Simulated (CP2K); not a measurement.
**CH5BrSiSn (SMILES Br[SiH]1[CH2][SnH2]1): GFN2-xTB**

Aim: the energy change on altering one bond length of CH5BrSiSn at GFN2-xTB, from 2 runs. 

The calculation is run with CP2K 2026.2.

1 further run of the same task is left out (it didn't finish).

### 1 The molecule

CH5BrSiSn: 9 atoms, total charge 0, spin state singlet. As SMILES, `Br[SiH]1[CH2][SnH2]1`. Geometry: a rough force-field guess.

Bond lengths: Br1–Si2 2.221 Å, Si2–C3 1.793 Å, Si2–Sn4 2.600 Å, C3–Sn4 2.121 Å, Si2–H5 1.485 Å, C3–H6 1.123 Å, C3–H7 1.145 Å, Sn4–H8 1.739 Å, Sn4–H9 1.813 Å. Some angles: Br1–Si2–C3 112.0°, Br1–Si2–Sn4 111.9°, C3–Si2–Sn4 54.0°, Si2–C3–Sn4 82.8°, Si2–Sn4–C3 43.2°, Br1–Si2–H5 125.7°, C3–Si2–H5 116.4°, Sn4–Si2–H5 115.6°, Si2–C3–H6 115.3°, Si2–C3–H7 116.1°.

### 2 Energy and gradient at GFN2-xTB

File job.inp:

```
&FORCE_EVAL
  METHOD Quickstep
  &DFT
    CHARGE 0
    MULTIPLICITY 1
    ! Quickstep
    &QS
      METHOD XTB
      EPS_DEFAULT 1.0E-10
      &XTB
        GFN_TYPE TBLITE
        &TBLITE
          METHOD GFN2
        &END
        CHECK_ATOMIC_CHARGES F
      &END
    &END
    &POISSON
      PERIODIC NONE
      POISSON_SOLVER ANALYTIC
    &END
    &SCF
      SCF_GUESS ATOMIC
      EPS_SCF 1.0E-07
      MAX_SCF 150
      ADDED_MOS 2
      &DIAGONALIZATION
        ALGORITHM STANDARD
      &END
      &MIXING
        METHOD DIRECT_P_MIXING
        ALPHA 0.4
      &END
      &SMEAR ON
        METHOD FERMI_DIRAC
        ELECTRONIC_TEMPERATURE [K] 300
      &END
    &END
    ! extra output
    &PRINT
      &MOMENTS
        PERIODIC F
        REFERENCE COM
        MAX_MOMENT 1
      &END
      &MO ON
        ENERGIES T
        OCCUPATION_NUMBERS T
        NDIGITS 6
        &EACH
          QS_SCF 0
        &END
        ADD_LAST NUMERIC
      &END
      &HIRSHFELD OFF
      &END
    &END
  &END
  &SUBSYS
    &CELL
      ABC [angstrom] 14.2 13.6 13.3
      PERIODIC NONE
    &END
    &COORD
      Br    -2.587700     0.801800     0.963500
      Si    -0.880600     0.706200    -0.453600
      C      0.698500     0.706700     0.395600
      Sn     0.622900    -1.371200    -0.024100
      H     -0.881600     1.221100    -1.846000
      H      0.656600     0.963400     1.488100
      H      1.565900     1.211200    -0.155900
      H      1.193600    -1.927900    -1.569900
      H     -0.299100    -2.357600     1.185100
    &END
    &TOPOLOGY
      &CENTER_COORDINATES
      &END
    &END
  &END
  &PRINT
    &FORCES ON
    &END
  &END
&END

&GLOBAL
  PROJECT_NAME job
  RUN_TYPE ENERGY_FORCE
  PRINT_LEVEL MEDIUM
&END
```

Launch:

```
$ OMP_NUM_THREADS=1 cp2k.psmp -i job.inp > job.out 2>&1
```

Standard output:

```text
CP2K| version string:                                       CP2K version 2026.2
[...]
 GLOBAL| Method name                                                        CP2K
[...]
 GLOBAL| Run type                                                   ENERGY_FORCE
[...]
                             - Atoms:                                          9
[...]
                             - Spherical basis functions:                     36
[...]
 Number of electrons:                                                         24
[...]
  *** SCF run converged in    31 steps ***
[...]
  Fermi energy:                                                -0.31911032835301
[...]
 TB_DIPOLE| Moment [Debye]          1.98539230      -1.38104951      -1.48309669
 TB_DIPOLE| Derivative [a.u.]       0.00000000       0.00000000       0.00000000
[...]
 ENERGY| Total FORCE_EVAL ( QS ) energy [hartree]            -12.516278564009820
 FORCES| Atomic forces [hartree/bohr]
 FORCES|   Atom     x               y               z               |f|
 FORCES|      1 -7.08842587E-04  8.27875271E-03 -7.20382590E-04   8.34021314E-03
 FORCES|      2 -3.30956476E-02 -3.35758450E-02 -4.42534934E-02   6.46608919E-02
 FORCES|      3  5.88076005E-02  4.63715264E-02  3.00912281E-02   8.07101874E-02
 FORCES|      4 -8.68259012E-03 -2.35693977E-02  4.42248412E-03   2.55041613E-02
 FORCES|      5 -4.75927152E-03  6.97602051E-03  1.74045758E-02   1.93451489E-02
 FORCES|      6  9.36107898E-03 -4.64352563E-03 -2.17554093E-02   2.41348289E-02
 FORCES|      7 -2.23753687E-02 -1.19314098E-02  2.14910118E-02   3.32397241E-02
 FORCES|      8 -8.02605484E-03  2.94926397E-03  1.15302134E-02   1.43548436E-02
 FORCES|      9  9.47909588E-03  9.14461456E-03 -1.82102280E-02   2.24741994E-02
 FORCES| Sum    -7.97972799E-17  1.21430643E-17 -1.24900090E-16
 FORCES| Total atomic force                                       1.48711440E-16
[...]
```

Wall time 1.6 s (1 thread of Intel Xeon Platinum 8175M at 2.50GHz (Skylake/Cascade Lake), shared host); peak memory 0.19 GiB.

### 3 The distorted shape at the same level

File qs.inp:

```
&GLOBAL
    PROJECT_NAME qs
    RUN_TYPE ENERGY_FORCE
    PRINT_LEVEL MEDIUM
&END GLOBAL

&FORCE_EVAL
    METHOD QUICKSTEP
    &DFT
        CHARGE 0
        MULTIPLICITY 1
        &QS
            METHOD XTB
            EPS_DEFAULT 1.0E-10
            &XTB
                GFN_TYPE TBLITE
                &TBLITE
                    METHOD GFN2
                &END TBLITE
                CHECK_ATOMIC_CHARGES F
            &END XTB
        &END QS
        ! cluster boundary conditions
        &POISSON
            PERIODIC NONE
            POISSON_SOLVER ANALYTIC
        &END POISSON
        ! SCF settings
        &SCF
            SCF_GUESS ATOMIC
            EPS_SCF 1.0E-07
            MAX_SCF 150
            ADDED_MOS 2
            &DIAGONALIZATION
                ALGORITHM STANDARD
            &END DIAGONALIZATION
            &MIXING
                METHOD DIRECT_P_MIXING
                ALPHA 0.4
            &END MIXING
            &SMEAR ON
                METHOD FERMI_DIRAC
                ELECTRONIC_TEMPERATURE [K] 300
            &END SMEAR
        &END SCF
        ! extra output
        &PRINT
            &MOMENTS
                PERIODIC F
                REFERENCE COM
                MAX_MOMENT 1
            &END MOMENTS
            &MO ON
                ENERGIES T
                OCCUPATION_NUMBERS T
                NDIGITS 6
                &EACH
                    QS_SCF 0
                &END EACH
                ADD_LAST NUMERIC
            &END MO
            &HIRSHFELD OFF
            &END HIRSHFELD
        &END PRINT
    &END DFT
    &SUBSYS
        ! vacuum box
        &CELL
            ABC [angstrom] 14.2 13.8 13.8
            PERIODIC NONE
        &END CELL
        &COORD
            Br    -2.587350     0.621602     1.450795
            Si    -0.880250     0.526002     0.033695
            C      0.698850     0.526502     0.882895
            Sn     0.623250    -1.551398     0.463195
            H     -0.881600     1.221100    -1.846000
            H      0.656950     0.783202     1.975395
            H      1.566250     1.031002     0.331395
            H      1.193950    -2.108098    -1.082605
            H     -0.298750    -2.537798     1.672395
        &END COORD
        &TOPOLOGY
            &CENTER_COORDINATES
            &END CENTER_COORDINATES
        &END TOPOLOGY
    &END SUBSYS
    ! extra output
    &PRINT
        &FORCES ON
        &END FORCES
    &END PRINT
&END FORCE_EVAL
```

Launch:

```
$ OMP_NUM_THREADS=1 cp2k.psmp -i qs.inp -o qs.out
```

Standard output:

```text
CP2K| version string:                                       CP2K version 2026.2
[...]
 GLOBAL| Method name                                                        CP2K
[...]
 GLOBAL| Run type                                                   ENERGY_FORCE
[...]
                             - Atoms:                                          9
[...]
                             - Spherical basis functions:                     36
[...]
 Number of electrons:                                                         24
[...]
  *** SCF run converged in    26 steps ***
[...]
  Fermi energy:                                                -0.32463836876572
[...]
 TB_DIPOLE| Moment [Debye]          2.19608397      -1.95742074      -0.40098114
 TB_DIPOLE| Derivative [a.u.]       0.00000000       0.00000000       0.00000000
[...]
 ENERGY| Total FORCE_EVAL ( QS ) energy [hartree]            -12.479611829809828
 FORCES| Atomic forces [hartree/bohr]
 FORCES|   Atom     x               y               z               |f|
 FORCES|      1 -1.81160520E-03  9.62723969E-03  1.85875784E-03   9.97098983E-03
 FORCES|      2 -3.41431113E-02 -2.56983202E-02 -7.19832788E-02   8.37122939E-02
 FORCES|      3  5.88173642E-02  4.97510291E-02  3.14626725E-02   8.32138630E-02
 FORCES|      4 -1.26244075E-02 -2.15611346E-02 -1.24342342E-03   2.50160807E-02
 FORCES|      5 -1.19016115E-03 -6.76832877E-03  4.40059910E-02   4.45393534E-02
 FORCES|      6  1.00556609E-02 -3.13971486E-03 -2.01544260E-02   2.27414822E-02
 FORCES|      7 -2.21882933E-02 -1.19605690E-02  2.12806143E-02   3.29884846E-02
 FORCES|      8 -6.33185019E-03  2.11971473E-03  1.13827609E-02   1.31966951E-02
 FORCES|      9  9.41640359E-03  7.63008393E-03 -1.66096682E-02   2.05613209E-02
 FORCES| Sum     4.33680869E-17  1.06685494E-16 -2.77555756E-17
 FORCES| Total atomic force                                       1.18460785E-16
[...]
```

Wall time 1.4 s (1 thread of Intel Xeon Platinum 8175M at 2.50GHz (Skylake/Cascade Lake), shared host); peak memory 0.19 GiB.

### 4 What came out

At GFN2-xTB:

```
                                                          quantity         value
                                         first shape: total energy  -12.51628 Eh
            first shape: dipole moment (from atomic charges alone)        2.84 D
                                          first shape: HOMO energy      -9.13 eV
                                          first shape: LUMO energy      -8.24 eV
                                        first shape: HOMO–LUMO gap       0.89 eV
                             first shape: largest force on an atom    4.150 eV/Å
                                     distorted shape: total energy  -12.47961 Eh
        distorted shape: dipole moment (from atomic charges alone)        2.97 D
                                      distorted shape: HOMO energy      -9.22 eV
                                      distorted shape: LUMO energy      -8.45 eV
                                    distorted shape: HOMO–LUMO gap       0.77 eV
                         distorted shape: largest force on an atom    4.305 eV/Å
energy change with the Si2–H5 bond stretched from 1.485 to 2.004 Å      0.998 eV
```

With the Si2–H5 bond stretched from 1.485 to 2.004 Å the energy rises by 1.00 eV (96.3 kJ/mol). The first shape isn't relaxed at this level, so the change isn't measured from a minimum. The largest force (first shape) is 4.15 eV/Å: the shape isn't a stationary point for this species at this level. The dipole (first shape) comes from point charges on the atoms alone, without atomic dipoles, so it is partial. The dipole (distorted shape) comes from point charges on the atoms alone, without atomic dipoles, so it is partial.
